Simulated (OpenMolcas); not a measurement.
# singlet C2H3Cl2Si+: levels of theory compared

Aim: a comparison of 6 runs (HF/STO-3G, HF/def2-SVP, B3LYP/def2-SVP, BHLYP/def2-SVP, BLYP/def2-SVP, revPBE/def2-SVP) of singlet C2H3Cl2Si+. 

Program for the calculation: OpenMolcas 26.06.

1 further run of the same task is left out (it didn't finish).

### 1 Starting point

C2H3Cl2Si+: 8 atoms, total charge +1, spin state singlet. SMILES of the parent species: `[H]/[C]=C/[SiH](Cl)Cl`. The coordinates come from a PBE0-D4/def2-TZVP relaxation. This is one conformer, not always the lowest. That shape belongs to the parent species and isn't relaxed for this state.

Bond lengths: C1–C2 1.302 Å, C2–Si3 1.849 Å, Si3–Cl4 2.046 Å, Si3–Cl5 2.046 Å, C1–H6 1.081 Å, C2–H7 1.096 Å, Si3–H8 1.473 Å. Angles: C1–C2–Si3 119.3°, C2–Si3–Cl4 109.6°, C2–Si3–Cl5 109.6°, Cl4–Si3–Cl5 108.1°, C1–C2–H7 121.6°, Si3–C2–H7 119.1°, C2–C1–H6 140.4°, C2–Si3–H8 111.7°, Cl4–Si3–H8 108.9°, Cl5–Si3–H8 108.9°.

### 2 A single-point energy at HF/STO-3G (run 1)

Input file job.inp:

```
&gateway
baslib = $CurrDir
coord
8
angstrom
C       -0.467200       1.549800       0.659300
C       -0.193600       0.279100       0.737900
Si       0.301600      -0.635800      -0.791100
Cl      -1.013100      -2.166600      -1.130900
Cl       2.164100      -1.443500      -0.534600
H       -0.772500       2.376400       1.285600
H       -0.249600      -0.262100       1.689000
H        0.322500       0.245600      -1.971100
basis = STO-3G
group = NoSym
&seward
&scf
charge = 1
thresholds = 1e-10 1e-07 1e-07 1e-05
prorbitals = 0
```

The basis set STO-3G is read from a file made from the Basis Set Exchange's data (not shown).

On the command line:

```
$ export MOLCAS_MEM=1860
$ pymolcas job.inp > job.log
```

The program printed:

```text
--- Start Module: gateway ---
[...]
--- Stop Module: gateway /rc=_RC_ALL_IS_WELL_ ---
--- Start Module: seward ---
[...]
      Basis functions           40
--- Stop Module: seward /rc=_RC_ALL_IS_WELL_ ---
--- Start Module: scf ---
[...]
       Convergence after  18 Iterations
[...]
::    Total SCF energy                              -1271.0334304445
[...]
      Total spin, S                                     0.0000000000
[...]
      Total electronic charge=   62.000000
      Total            charge=    1.000000
[...]
      Dipole Moment (debye):
      Origin of the operator (angstrom)=    0.3206   -0.9581   -0.5010
                   X= -3.4142E+00               Y=  1.0806E+01               Z=  5.0983E+00           Total=  1.2426E+01
      Center of Charge (angstrom)
[...]
--- Stop Module: scf /rc=_RC_ALL_IS_WELL_ ---
[...]
```

It took 1.3 s on 1 thread of Intel Xeon 6975P-C (Granite Rapids), shared host; peak memory 0.37 GiB.

### 3 A single-point energy at HF/def2-SVP (run 2)

Input file calc.input:

```
* C2H3Cl2Si Hartree-Fock
&GATEWAY
BasLib=$CurrDir
Coord
8
bohr
C     -0.88288005     2.92869755     1.24589643
C     -0.36585098     0.52742256     1.39442891
Si     0.56994140    -1.20148787    -1.49496234
Cl    -1.91448154    -4.09428062    -2.13709127
Cl     4.08955631    -2.72781966    -1.01024759
H     -1.45981343     4.49074516     2.42943191
H     -0.47167564    -0.49529722     3.19174742
H      0.60943668     0.46411674    -3.72483916
Basis=def2-SVP
Group=NoSym
&SEWARD
&SCF
Charge=1
Thresholds=1e-10 1e-07 1e-07 1e-05
PrOrbitals=1 1
```

The basis set def2-SVP is read from a file made from the Basis Set Exchange's data (not shown).

On the command line:

```
$ export MOLCAS_MEM=1860
$ pymolcas calc.input > calc.log
```

The program printed:

```text
--- Start Module: gateway ---
[...]
--- Stop Module: gateway /rc=_RC_ALL_IS_WELL_ ---
--- Start Module: seward ---
[...]
      Basis functions           97
--- Stop Module: seward /rc=_RC_ALL_IS_WELL_ ---
[...]
--- Start Module: scf ---
[...]
       Convergence after  18 Iterations
[...]
::    Total SCF energy                              -1284.6611330538
[...]
      Total spin, S                                     0.0000000000
[...]
      Total electronic charge=   62.000000
      Total            charge=    1.000000
[...]
      Dipole Moment (debye):
      Origin of the operator (angstrom)=    0.3206   -0.9581   -0.5010
                   X= -3.1266E+00               Y=  9.4181E+00               Z=  5.2482E+00           Total=  1.1226E+01
      Center of Charge (angstrom)
[...]
--- Stop Module: scf /rc=_RC_ALL_IS_WELL_ ---
[...]
```

Run time: 7.8 s. Hardware: 1 thread of Intel Xeon 6975P-C (Granite Rapids), shared host; peak memory 0.54 GiB.

### 4 A single-point energy at B3LYP/def2-SVP (run 3)

Input file run.inp:

```
* C2H3Cl2Si Kohn-Sham DFT
>>> EXPORT MOLCAS_PRINT=2

&GATEWAY
 BasLib
 $CurrDir
 Coord
 8
 bohr
 C     -0.88288005     2.92869755     1.24589643
 C     -0.36585098     0.52742256     1.39442891
 Si     0.56994140    -1.20148787    -1.49496234
 Cl    -1.91448154    -4.09428062    -2.13709127
 Cl     4.08955631    -2.72781966    -1.01024759
 H     -1.45981343     4.49074516     2.42943191
 H     -0.47167564    -0.49529722     3.19174742
 H      0.60943668     0.46411674    -3.72483916
 Basis
 def2-SVP
 Group
 NoSym

&SEWARD
 GridInput
 Grid=UltraFine
 End of Grid

&SCF
 Charge
 1
 KSDFT
 B3LYP
 Thresholds
 1e-10 1e-07 1e-07 1e-05
 PrOrbitals
 0
```

The basis set def2-SVP is read from a file made from the Basis Set Exchange's data (not shown).

On the command line:

```
$ export MOLCAS_MEM=1860
$ pymolcas run.inp > run.log
```

The program printed:

```text
--- Start Module: gateway ---
[...]
--- Stop Module: gateway /rc=_RC_ALL_IS_WELL_ ---
--- Start Module: seward ---
[...]
      Basis functions           97
--- Stop Module: seward /rc=_RC_ALL_IS_WELL_ ---
[...]
--- Start Module: scf ---
[...]
       Convergence after  23 Iterations
[...]
::    Total KS-DFT energy                           -1287.1765961830
[...]
      Total spin, S                                     0.0000000000
[...]
      Total electronic charge=   62.000000
      Total            charge=    1.000000
[...]
      Dipole Moment (debye):
      Origin of the operator (angstrom)=    0.3206   -0.9581   -0.5010
                   X= -2.6031E+00               Y=  7.6893E+00               Z=  4.5536E+00           Total=  9.3079E+00
      Center of Charge (angstrom)
[...]
--- Stop Module: scf /rc=_RC_ALL_IS_WELL_ ---
[...]
```

Run time: 27 s. Hardware: 1 thread of Intel Xeon 6975P-C (Granite Rapids), shared host; peak memory 0.54 GiB.

Runs 4 to 5 aren't shown in full; the table further down has their settings and results.

### 5 A single-point energy at revPBE/def2-SVP (run 6)

Input file calc.inp:

```
>>> EXPORT MOLCAS_PRINT=2

&GATEWAY
 BasLib = $CurrDir
 Coord
 8
 angstrom
 C       -0.467200       1.549800       0.659300
 C       -0.193600       0.279100       0.737900
 Si       0.301600      -0.635800      -0.791100
 Cl      -1.013100      -2.166600      -1.130900
 Cl       2.164100      -1.443500      -0.534600
 H       -0.772500       2.376400       1.285600
 H       -0.249600      -0.262100       1.689000
 H        0.322500       0.245600      -1.971100
 Basis = def2-SVP
 Group = NoSym

&SEWARD
 GridInput
 Grid=UltraFine
 End of Grid

&SCF
 Charge = 1
 KSDFT = revPBE
 Thresholds = 1e-10 1e-07 1e-07 1e-05
 PrOrbitals = 1 2
```

The basis set def2-SVP is read from a file made from the Basis Set Exchange's data (not shown).

On the command line:

```
$ export MOLCAS_MEM=1860
$ pymolcas calc.inp > calc.log
```

The program printed:

```text
--- Start Module: gateway ---
[...]
--- Stop Module: gateway /rc=_RC_ALL_IS_WELL_ ---
--- Start Module: seward ---
[...]
      Basis functions           97
--- Stop Module: seward /rc=_RC_ALL_IS_WELL_ ---
[...]
--- Start Module: scf ---
[...]
       Convergence after  30 Iterations
[...]
::    Total KS-DFT energy                           -1286.8882293835
[...]
      Total spin, S                                     0.0000000000
[...]
      Total electronic charge=   62.000000
      Total            charge=    1.000000
[...]
      Dipole Moment (debye):
      Origin of the operator (angstrom)=    0.3206   -0.9581   -0.5010
                   X= -2.3367E+00               Y=  6.8843E+00               Z=  4.1093E+00           Total=  8.3511E+00
      Center of Charge (angstrom)
[...]
--- Stop Module: scf /rc=_RC_ALL_IS_WELL_ ---
[...]
```

Run time: 36 s. Hardware: 1 thread of Intel Xeon 6975P-C (Granite Rapids), shared host; peak memory 0.54 GiB.

### 6 The series

```csv
run,level,integration grid,energy (Eh),HOMO energy (eV),LUMO energy (eV),HOMO–LUMO gap (eV),wall time
1,HF/STO-3G,–,-1271.033430,-15.29,-5.80,9.49,1.3 s
2,HF/def2-SVP,–,-1284.661133,-16.65,-7.32,9.33,7.8 s
3,B3LYP/def2-SVP,UltraFine,-1287.176596,-13.30,-11.48,1.83,27 s
4,BHLYP/def2-SVP,UltraFine,-1287.078236,-14.69,-10.30,4.39,23 s
5,BLYP/def2-SVP,UltraFine,-1287.092553,-12.18,-11.74,0.44,40 s
6,revPBE/def2-SVP,UltraFine,-1286.888229,-12.40,-11.89,0.51,36 s
```

### 7 What came out

```
            quantity           value
 run 6: total energy  -1286.88823 Eh
  run 6: HOMO energy       -12.40 eV
  run 6: LUMO energy       -11.89 eV
run 6: HOMO–LUMO gap         0.51 eV
```

In words: The HOMO–LUMO gap runs from 0.44 eV (BLYP/def2-SVP) to 9.49 eV (HF/STO-3G). The two ends differ in method and basis. Totals of different functionals can't be ranked against each other. In run 1 the basis is minimal, so the values are rough. All runs together took 2.2 min, the longest 40 s.
